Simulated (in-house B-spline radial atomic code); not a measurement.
# Cn⁷⁵⁺: excited configurations

How much energy does it take to promote electrons of Cn⁷⁵⁺ to other shells? Each configuration is solved by itself and compared with the reference.

Method: Dirac-Hartree-Fock, average of configuration, Fermi nucleus, basis-set limit. Code: in-house B-spline radial atomic code version 1.

## Step 1: The system

```
element       : copernicium (Z = 112)
charge        : +75
electrons     : 37
configuration : [Kr] 4d1
Hamiltonian   : Dirac-Coulomb
nucleus       : Fermi, rms radius 6.072 fm
```

Outer shells as boxes (Hund's rule):

[Kr] 4d1
```
[Kr] core
4d [↑ ][  ][  ][  ][  ]
```

The boxes only draw the lowest term's filling; these runs average over all states of the configuration.

The configuration is taken from the isoelectronic series, and need not be the lowest at this charge.

Settings of the run:

```ini
Z = 112
electrons = 37.0
configuration = [Kr] 4d1
hamiltonian = dirac
method = hf
spin_polarised = False
nucleus = fermi
rms_radius = 6.071585889341805
mass_number = 285
atomic_mass = 285.177227
speed_of_light = 137.035999084
```

From the earlier run of the reference: total energy -42022.817080 hartree. Levels, eight at most:

```csv
orbital,occupation,energy (eV),<r> (bohr)
3p3/2,4,-12299.7,0.1196
3d3/2,4,-11569.3,0.1020
3d5/2,6,-11098.3,0.1081
4s1/2,2,-7392.34,0.2131
4p1/2,2,-7152.09,0.2073
4p3/2,4,-6211.33,0.2395
4d3/2,0.4,-5899.50,0.2262
4d5/2,0.6,-5733.39,0.2342
```

## Step 2: Run with [Kr] 4f1

Settings: those of step 1 with these lines changed.

```diff
@@ -2,3 +2,3 @@
 electrons = 37.0
-configuration = [Kr] 4d1
+configuration = [Kr] 4f1
 hamiltonian = dirac
```

The program writes no log. Results of the run, from its result record (rounded, main fields):

```text
{
  "status": "converged",
  "iterations": 8,
  "energy [hartree]": {"total": -42005.9953401, "kinetic": 61966.3954942, "nuclear": -109859.603909, "coulomb": 6352.099288, "exact_exchange": -464.886212952},
  "breit [hartree]": {"gaunt": 83.66849, "retardation": -8.142666, "frequency_dependence": -2.554574},
  "qed [hartree]": {"uehling": -30.95812, "wichmann_kroll": 1.956244},
  "recoil [hartree]": 0.04194686,
  "orbitals [hartree, bohr; first row names the columns]": [
    ["name", "occ", "eps", "<r>"],
    ["1s1/2", 2.0, -7259.5824, 0.0098229],
    ["2s1/2", 2.0, -1632.1255, 0.040216],
    ["2p1/2", 2.0, -1593.4611, 0.031231],
    ["2p3/2", 4.0, -1193.8908, 0.044522],
    ["3s1/2", 2.0, -570.07652, 0.10537],
    ["3p1/2", 2.0, -552.17492, 0.097359],
    ["3p3/2", 4.0, -451.73075, 0.1196],
    ["3d3/2", 4.0, -424.92761, 0.10202],
    ["3d5/2", 6.0, -407.59882, 0.10807],
    ["4s1/2", 2.0, -271.38729, 0.2132],
    ["4p1/2", 2.0, -262.52331, 0.20742],
    ["4p3/2", 4.0, -228.0016, 0.23969],
    ["4f5/2", 0.42857, -197.45431, 0.20763],
    ["4f7/2", 0.57143, -195.47671, 0.2112]
  ],
  "sum_r [bohr^k]": {"-1": 981.7791, "1": 4.290655, "2": 0.7731246},
  "energy_minus_base [hartree]": 16.8217403
}
```

Run time: 0.83 s. Hardware: 1 thread, shared host.

energy_minus_base is the energy less that of the reference run.

Radial density 4πr²n(r) and radial functions P(r) = rR(r):

```csv
r (bohr),4πr²n,4p3/2,4f7/2
0.000901,66.53,0.0126,0.0000
0.00129,93.80,0.0237,0.0000
0.00185,126.8,0.0444,0.0000
0.00265,161.8,0.0816,0.0000
0.00380,191.0,0.1473,0.0000
0.00545,203.9,0.2579,0.0001
0.00781,194.3,0.4313,0.0006
0.0112,173.9,0.6751,0.0022
0.0160,174.2,0.9487,0.0077
0.0230,207.7,1.1237,0.0266
0.0329,220.9,0.9335,0.0844
0.0472,180.0,0.1263,0.2446
0.0676,181.4,-1.0614,0.6151
0.0969,204.1,-1.4965,1.2854
0.139,118.0,-0.0455,2.0809
0.199,69.29,2.0644,2.3580
0.285,34.24,2.1474,1.6191
0.409,3.144,0.7354,0.5370
0.585,0.02790,0.0726,0.0638
0.839,9.400e-06,0.0013,0.0017
```

On the record's full grid the radial density has clear maxima near r = 0.0054, 0.028, 0.097 bohr.

## Step 3: Run with [Ar] 3d9 4s2 4p6 4d1 8p1

Settings: those of step 2 with these lines changed.

```diff
@@ -2,3 +2,3 @@
 electrons = 37.0
-configuration = [Kr] 4f1
+configuration = [Ar] 3d9 4s2 4p6 4d1 8p1
 hamiltonian = dirac
```

Result record:

```text
{
  "status": "converged",
  "iterations": 8,
  "energy [hartree]": {"total": -41659.8031712, "kinetic": 61633.3742242, "nuclear": -108949.169578, "coulomb": 6106.75120627, "exact_exchange": -450.759023371},
  "breit [hartree]": {"gaunt": 83.12079, "retardation": -8.075039, "frequency_dependence": -2.557354},
  "qed [hartree]": {"uehling": -30.97694, "wichmann_kroll": 1.957459},
  "recoil [hartree]": 0.04194716,
  "orbitals [hartree, bohr; first row names the columns]": [
    ["name", "occ", "eps", "<r>"],
    ["1s1/2", 2.0, -7267.8981, 0.009823],
    ["2s1/2", 2.0, -1640.465, 0.040208],
    ["2p1/2", 2.0, -1601.8252, 0.031224],
    ["2p3/2", 4.0, -1202.1443, 0.0445],
    ["3s1/2", 2.0, -576.72488, 0.10511],
    ["3p1/2", 2.0, -558.9546, 0.097096],
    ["3p3/2", 4.0, -457.87969, 0.11917],
    ["3d3/2", 3.6, -431.88228, 0.10155],
    ["3d5/2", 5.4, -414.40022, 0.10755],
    ["4s1/2", 2.0, -275.48554, 0.21194],
    ["4p1/2", 2.0, -266.7672, 0.20605],
    ["4p3/2", 4.0, -231.68346, 0.23794],
    ["4d3/2", 0.4, -220.4413, 0.22437],
    ["4d5/2", 0.6, -214.21741, 0.23232],
    ["8p1/2", 0.33333, -53.695996, 1.0487],
    ["8p3/2", 0.66667, -50.395635, 1.1184]
  ],
  "sum_r [bohr^k]": {"-1": 973.6508, "1": 5.279961, "2": 2.103976},
  "energy_minus_base [hartree]": 363.013909
}
```

Wall time 1.5 s (1 thread, shared host).

## Step 4: [Kr] 5s1

Settings: those of step 3 with these lines changed.

```diff
@@ -2,3 +2,3 @@
 electrons = 37.0
-configuration = [Ar] 3d9 4s2 4p6 4d1 8p1
+configuration = [Kr] 5s1
 hamiltonian = dirac
```

Result record:

```text
{
  "status": "converged",
  "iterations": 8,
  "energy [hartree]": {"total": -41967.4879627, "kinetic": 61993.4420482, "nuclear": -109792.957584, "coulomb": 6295.89673513, "exact_exchange": -463.869162093},
  "breit [hartree]": {"gaunt": 83.78682, "retardation": -8.149624, "frequency_dependence": -2.552542},
  "qed [hartree]": {"uehling": -31.04401, "wichmann_kroll": 1.961138},
  "recoil [hartree]": 0.04206199,
  "orbitals [hartree, bohr; first row names the columns]": [
    ["name", "occ", "eps", "<r>"],
    ["1s1/2", 2.0, -7260.822, 0.0098231],
    ["2s1/2", 2.0, -1633.7685, 0.040218],
    ["2p1/2", 2.0, -1594.9769, 0.031235],
    ["2p3/2", 4.0, -1195.528, 0.044527],
    ["3s1/2", 2.0, -571.87623, 0.10533],
    ["3p1/2", 2.0, -553.92156, 0.097336],
    ["3p3/2", 4.0, -453.42, 0.11953],
    ["3d3/2", 4.0, -426.63857, 0.10196],
    ["3d5/2", 6.0, -409.30328, 0.108],
    ["4s1/2", 2.0, -272.63784, 0.21274],
    ["4p1/2", 2.0, -263.71981, 0.20698],
    ["4p3/2", 4.0, -229.01587, 0.23918],
    ["5s1/2", 1.0, -157.78499, 0.36199]
  ],
  "sum_r [bohr^k]": {"-1": 981.1868, "1": 4.438161, "2": 0.8686359},
  "energy_minus_base [hartree]": 55.3291177
}
```

It took 0.5 s on 1 thread, shared host.

## Step 5: Configuration [Kr] 7g1

Settings: those of step 4 with these lines changed.

```diff
@@ -2,3 +2,3 @@
 electrons = 37.0
-configuration = [Kr] 5s1
+configuration = [Kr] 7g1
 hamiltonian = dirac
```

Result record:

```text
{
  "status": "converged",
  "iterations": 8,
  "energy [hartree]": {"total": -41869.792578, "kinetic": 61833.6677062, "nuclear": -109475.793301, "coulomb": 6234.9141307, "exact_exchange": -462.581113756},
  "breit [hartree]": {"gaunt": 83.57327, "retardation": -8.118474, "frequency_dependence": -2.556633},
  "qed [hartree]": {"uehling": -30.96281, "wichmann_kroll": 1.95654},
  "recoil [hartree]": 0.04201517,
  "orbitals [hartree, bohr; first row names the columns]": [
    ["name", "occ", "eps", "<r>"],
    ["1s1/2", 2.0, -7263.0547, 0.0098229],
    ["2s1/2", 2.0, -1635.6667, 0.040216],
    ["2p1/2", 2.0, -1596.9865, 0.031231],
    ["2p3/2", 4.0, -1197.4364, 0.044522],
    ["3s1/2", 2.0, -573.47366, 0.10532],
    ["3p1/2", 2.0, -555.5965, 0.097307],
    ["3p3/2", 4.0, -455.01645, 0.11948],
    ["3d3/2", 4.0, -428.29881, 0.10192],
    ["3d5/2", 6.0, -410.94207, 0.10795],
    ["4s1/2", 2.0, -273.91087, 0.21262],
    ["4p1/2", 2.0, -265.07832, 0.20682],
    ["4p3/2", 4.0, -230.29581, 0.23884],
    ["7g7/2", 0.44444, -60.17262, 0.81293],
    ["7g9/2", 0.55556, -60.011179, 0.81574]
  ],
  "sum_r [bohr^k]": {"-1": 978.3524, "1": 4.887905, "2": 1.47212},
  "energy_minus_base [hartree]": 153.024502
}
```

It took 0.85 s on 1 thread, shared host.

## Step 6: [Kr] 6f1

Settings: those of step 5 with these lines changed.

```diff
@@ -2,3 +2,3 @@
 electrons = 37.0
-configuration = [Kr] 7g1
+configuration = [Kr] 6f1
 hamiltonian = dirac
```

Result record:

```text
{
  "status": "converged",
  "iterations": 8,
  "energy [hartree]": {"total": -41894.3009238, "kinetic": 61858.3399385, "nuclear": -109545.213077, "coulomb": 6255.44105775, "exact_exchange": -462.868842817},
  "breit [hartree]": {"gaunt": 83.59535, "retardation": -8.12435, "frequency_dependence": -2.556235},
  "qed [hartree]": {"uehling": -30.96213, "wichmann_kroll": 1.956497},
  "recoil [hartree]": 0.04201986,
  "orbitals [hartree, bohr; first row names the columns]": [
    ["name", "occ", "eps", "<r>"],
    ["1s1/2", 2.0, -7262.4283, 0.0098229],
    ["2s1/2", 2.0, -1635.0323, 0.040216],
    ["2p1/2", 2.0, -1596.3534, 0.031231],
    ["2p3/2", 4.0, -1196.8028, 0.044522],
    ["3s1/2", 2.0, -572.89668, 0.10533],
    ["3p1/2", 2.0, -555.01118, 0.097318],
    ["3p3/2", 4.0, -454.46096, 0.1195],
    ["3d3/2", 4.0, -427.72074, 0.10193],
    ["3d5/2", 6.0, -410.37081, 0.10797],
    ["4s1/2", 2.0, -273.44811, 0.21268],
    ["4p1/2", 2.0, -264.61076, 0.20687],
    ["4p3/2", 4.0, -229.85295, 0.23892],
    ["6f5/2", 0.42857, -84.911856, 0.59097],
    ["6f7/2", 0.57143, -84.352688, 0.59575]
  ],
  "sum_r [bohr^k]": {"-1": 978.9722, "1": 4.667965, "2": 1.121045},
  "energy_minus_base [hartree]": 128.516157
}
```

Wall time 0.8 s (1 thread, shared host).

## Step 7: Energies above the reference

| net move | configuration | energy above the reference (eV) | largest <r> (bohr) |
| --- | --- | --- | --- |
| 4d → 4f | [Kr] 4f1 | 457.74 | 0.240 |
| 4d → 5s | [Kr] 5s1 | 1505.58 | 0.362 |
| 4d → 6f | [Kr] 6f1 | 3497.10 | 0.596 |
| 4d → 7g | [Kr] 7g1 | 4164.01 | 0.816 |
| 3d → 8p | [Ar] 3d9 4s2 4p6 4d1 8p1 | 9878.11 | 1.12 |

Quantum defects of the promoted electron, δ = n − ζ/√(−2ε) with ζ = 76 and ε its orbital energy in hartree:

| promotion | δ |
| --- | --- |
| 4d → 5s | 0.722 |
| 4d → 6f | 0.157 |
| 4d → 7g | 0.067 |
| 3d → 8p | 0.511 |

What this shows: The lowest of them is 4d → 4f at 457.74 eV and the highest 3d → 8p at 9878.11 eV. 1 of them lies above the ionisation threshold that Koopmans' theorem gives (5733.39 eV), where such states can decay by emitting an electron. The defect is largest for 5s (0.72) and least for 7g (0.07): low angular momentum penetrates the core, high angular momentum stays outside it. Two partly filled shells share a symmetry and can mix in the average, which may lower the energy, for: 3d → 8p. These are averages over configurations, without correlation, not spectroscopic levels.
